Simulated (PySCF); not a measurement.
# C2H3AlF2 (SMILES C=[CH][Al]([F])[F]): levels of theory compared

We compute a comparison of 5 runs (HF/STO-3G, PBE0/def2-SVP, PBE0/6-311G**, MP2/6-31G**, CCSD/6-311+G**) of C2H3AlF2. The job is set up through a Python script.

The calculation is run with PySCF 2.14.0.

### Step 1. Starting point

C2H3AlF2: 8 atoms, total charge 0, spin state singlet. SMILES: `C=[CH][Al]([F])[F]`. The shape is that of a PBE0-D4/def2-TZVP optimisation.

Bond lengths: C1–C2 1.335 Å, C2–Al3 1.916 Å, Al3–F4 1.642 Å, Al3–F5 1.643 Å, C1–H6 1.087 Å, C1–H7 1.088 Å, C2–H8 1.089 Å. Angles: C1–C2–Al3 120.5°, C2–Al3–F4 122.8°, C2–Al3–F5 119.7°, F4–Al3–F5 117.5°, C1–C2–H8 117.7°, Al3–C2–H8 121.8°, C2–C1–H6 122.1°, C2–C1–H7 122.3°, H6–C1–H7 115.6°.

### Step 2. Energy and forces at HF/STO-3G (run 1)

Input file calc.py:

```python
import pyscf.grad
from pyscf import gto

mol = gto.Mole()
mol.atom = [
    ('C', (0.445300, 0.001300, 1.323800)),
    ('C', (-0.228200, -0.569400, 0.322600)),
    ('Al', (-0.280600, 0.251400, -1.407900)),
    ('F', (-1.090500, -0.401900, -2.677800)),
    ('F', (0.509600, 1.669800, -1.660300)),
    ('H', (0.981300, 0.938700, 1.198400)),
    ('H', (0.494600, -0.438800, 2.317600)),
    ('H', (-0.739400, -1.508200, 0.528100)),
]
mol.spin = 0
mol.max_memory = 1860
mol.basis = 'sto-3g'
mol.verbose = 3
mol.build()

hf = mol.RHF()
hf.conv_tol = 1e-10
hf.kernel()
if not hf.converged:
    hf = hf.newton().run(hf.mo_coeff, hf.mo_occ)

e_final = hf.e_tot
print('E(%s) = %.9f' % ('HF', e_final))
grad = hf.Gradients().kernel()
dip = hf.dip_moment()
pop, q = hf.mulliken_pop()
```

Started as:

```bash
OMP_NUM_THREADS=1 python calc.py
```

The program printed:

```text
converged SCF energy = -511.699120437073
E(HF) = -511.699120437
--------------- RHF gradients ---------------
         x                y                z
0 C     0.0199977697     0.0201972059     0.0234262255
1 C    -0.0172308573    -0.0256608439    -0.0044543788
2 Al     0.0001333349    -0.0034937636     0.0070629295
3 F    -0.0147122277    -0.0124638527    -0.0219272341
4 F     0.0149415823     0.0259748827    -0.0031525050
5 H     0.0009149249     0.0027595236    -0.0023929359
6 H    -0.0018264755    -0.0040804170     0.0021454610
7 H    -0.0022180514    -0.0032327349    -0.0007075622
----------------------------------------------
Dipole moment(X, Y, Z, Debye): -0.10326, -0.43797,  0.51540
 ** Mulliken pop  **
pop of  0 C 1s            1.99300
pop of  0 C 2s            1.16431
pop of  0 C 2px           1.00414
pop of  0 C 2py           0.99057
pop of  0 C 2pz           0.98871
pop of  1 C 1s            1.99326
pop of  1 C 2s            1.26400
pop of  1 C 2px           0.95871
pop of  1 C 2py           0.98718
pop of  1 C 2pz           1.11293
pop of  2 Al 1s           1.99945
pop of  2 Al 2s           1.98143
pop of  2 Al 3s           0.83407
pop of  2 Al 2px          1.93627
pop of  2 Al 2py          1.94130
pop of  2 Al 2pz          1.94291
pop of  2 Al 3px          0.33217
pop of  2 Al 3py          0.42449
pop of  2 Al 3pz          0.51126
pop of  3 F 1s            1.99916
pop of  3 F 2s            1.95603
pop of  3 F 2px           1.82936
pop of  3 F 2py           1.88196
pop of  3 F 2pz           1.71608
pop of  4 F 1s            1.99916
pop of  4 F 2s            1.95601
pop of  4 F 2px           1.83383
pop of  4 F 2py           1.65206
pop of  4 F 2pz           1.94151
pop of  5 H 1s            0.95634
pop of  6 H 1s            0.95221
pop of  7 H 1s            0.96616
 ** Mulliken atomic charges  **
charge of    0C =     -0.14074
charge of    1C =     -0.31607
charge of    2Al =      1.09666
charge of    3F =     -0.38258
charge of    4F =     -0.38256
charge of    5H =      0.04366
charge of    6H =      0.04779
charge of    7H =      0.03384
```

It took 4.2 s on 1 thread of Intel Xeon at 2.50GHz (Skylake/Cascade Lake), shared host; peak memory 0.12 GiB.

### Step 3. Energy and gradient at PBE0/def2-SVP (run 2)

Input file job.py:

```python
# C=[CH][Al]([F])[F]
import pyscf.grad
from pyscf import gto, dft

mol = gto.Mole()
mol.atom = '''
C      0.445300     0.001300     1.323800
C     -0.228200    -0.569400     0.322600
Al    -0.280600     0.251400    -1.407900
F     -1.090500    -0.401900    -2.677800
F      0.509600     1.669800    -1.660300
H      0.981300     0.938700     1.198400
H      0.494600    -0.438800     2.317600
H     -0.739400    -1.508200     0.528100
'''
mol.spin = 0
mol.charge = 0
mol.verbose = 4
mol.basis = 'def2-svp'
mol.max_memory = 1860
mol.build()

mf = dft.RKS(mol, xc='pbe0')
mf.grids.level = 5
mf.conv_tol = 1e-10
mf.kernel()
if not mf.converged:
    mf = mf.newton().run(mf.mo_coeff, mf.mo_occ)

e_final = mf.e_tot
print('Final energy', e_final)
grad = mf.Gradients().kernel()
mf.analyze()
```

Started as:

```bash
OMP_NUM_THREADS=1 python job.py
```

The program printed:

```text
PySCF version 2.14.0

[... 77 lines left out ...]
converged SCF energy = -519.56547493524
[... 26 lines left out ...]
MO #5   energy= -10.2400683553872  occ= 2
[... 11 lines left out ...]
MO #17  energy= -0.439403176686803 occ= 2
[... 11 lines left out ...]
MO #29  energy= 0.134837161095025  occ= 0
[... 11 lines left out ...]
MO #41  energy= 0.543143782973014  occ= 0
[... 11 lines left out ...]
MO #53  energy= 1.19004220656233   occ= 0
[... 11 lines left out ...]
MO #65  energy= 1.72949402503665   occ= 0
[... 11 lines left out ...]
MO #77  energy= 2.77944595719673   occ= 0
[... 11 lines left out ...]
MO #89  energy= 3.63769957276651   occ= 0
[... 100 lines left out ...]
Dipole moment(X, Y, Z, Debye):  0.20692, -0.80106,  2.17226
```

Run time: 47 s. Hardware: 1 thread of Intel Xeon at 2.50GHz (Skylake/Cascade Lake), shared host; peak memory 0.87 GiB.

Runs 3 to 4 aren't shown in full; the table further down has their settings and results.

### Step 4. A single-point energy at CCSD/6-311+G(d,p) (run 5)

Input file input.py:

```python
from pyscf import gto, scf, cc

mol = gto.M(
    atom='''
C      0.445300     0.001300     1.323800
C     -0.228200    -0.569400     0.322600
Al    -0.280600     0.251400    -1.407900
F     -1.090500    -0.401900    -2.677800
F      0.509600     1.669800    -1.660300
H      0.981300     0.938700     1.198400
H      0.494600    -0.438800     2.317600
H     -0.739400    -1.508200     0.528100
''',
    basis='6-311+g**',
    verbose=4,
    charge=0,
    max_memory=1860,
)

mf = scf.RHF(mol)
mf.conv_tol = 1e-10
mf.kernel()
if not mf.converged:
    mf = mf.newton().run(mf.mo_coeff, mf.mo_occ)

mycc = cc.CCSD(mf, frozen=9)
mycc.kernel()
etot = mycc.e_tot
print(f'total energy: {etot:.8f} hartree')
mf.analyze()
```

Started as:

```bash
OMP_NUM_THREADS=1 python input.py
```

The program printed:

```text
PySCF version 2.14.0

[... 101 lines left out ...]
DFT Exchange-Correlation Energy =      -49.930610084535033
[... 18 lines left out ...]
MO #17  energy= -0.640011952095619 occ= 2
[... 16 lines left out ...]
MO #34  energy= 0.154704831405637  occ= 0
[... 16 lines left out ...]
MO #51  energy= 0.439720018749908  occ= 0
[... 16 lines left out ...]
MO #68  energy= 0.947782833660143  occ= 0
[... 16 lines left out ...]
MO #85  energy= 1.71556315874177   occ= 0
[... 16 lines left out ...]
MO #102 energy= 2.94733324402313   occ= 0
[... 16 lines left out ...]
MO #119 energy= 4.42687081426952   occ= 0
[... 16 lines left out ...]
MO #136 energy= 123.087328186312   occ= 0
[... 147 lines left out ...]
Dipole moment(X, Y, Z, Debye):  0.26448, -0.89645,  2.53330
```

Wall time 2.5 min (1 thread of Intel Xeon at 2.50GHz (Skylake/Cascade Lake), shared host); peak memory 1.9 GiB.

### Step 5. The series

```
run                              level  integration grid  frozen core orbitals  energy (Eh)  dipole moment (D) of the reference  HOMO energy (eV)  LUMO energy (eV)  wall time
  1                          HF/STO-3G                 –                     –  -511.699120                                0.68             -8.46              7.74      4.2 s
  2                      PBE0/def2-SVP                 5                     –  -519.565475                                2.32             -8.51             -1.20       47 s
  3                      PBE0/6-311G**                 5                     –  -519.935091                                2.44             -8.53             -1.26       76 s
  4  MP2/6-31G** (spherical functions)                 –                     9  -519.065927                                2.48            -10.71              2.15       37 s
  5                     CCSD/6-311+G**                 –                     9  -519.276644                                2.70            -10.93              1.07    2.5 min
```

### Step 6. Outcome

| quantity | value |
| --- | --- |
| run 5: total energy | -519.27664 Eh |
| run 5: dipole moment (Hartree–Fock density) | 2.70 D |
| run 5: HOMO energy (Hartree–Fock orbitals) | -10.93 eV |
| run 5: LUMO energy (Hartree–Fock orbitals) | 1.07 eV |
| run 5: HOMO–LUMO gap (Hartree–Fock orbitals) | 12.00 eV |
| run 5: correlation energy (9 core orbitals frozen) | -776.6 mEh |
| run 5: T1 diagnostic | 0.014 |

What this shows: Over runs 1, 2, 3 the dipole moment (its size) runs from 0.68 D (HF/STO-3G) to 2.44 D (PBE0/6-311G**). The two ends differ in method and basis. Over runs 1, 2, 3 the HOMO–LUMO gap runs from 7.27 eV (PBE0/6-311G**) to 16.20 eV (HF/STO-3G). In run 1 the basis is minimal, so the values are rough. All runs together took 5.2 min, the longest 2.5 min.
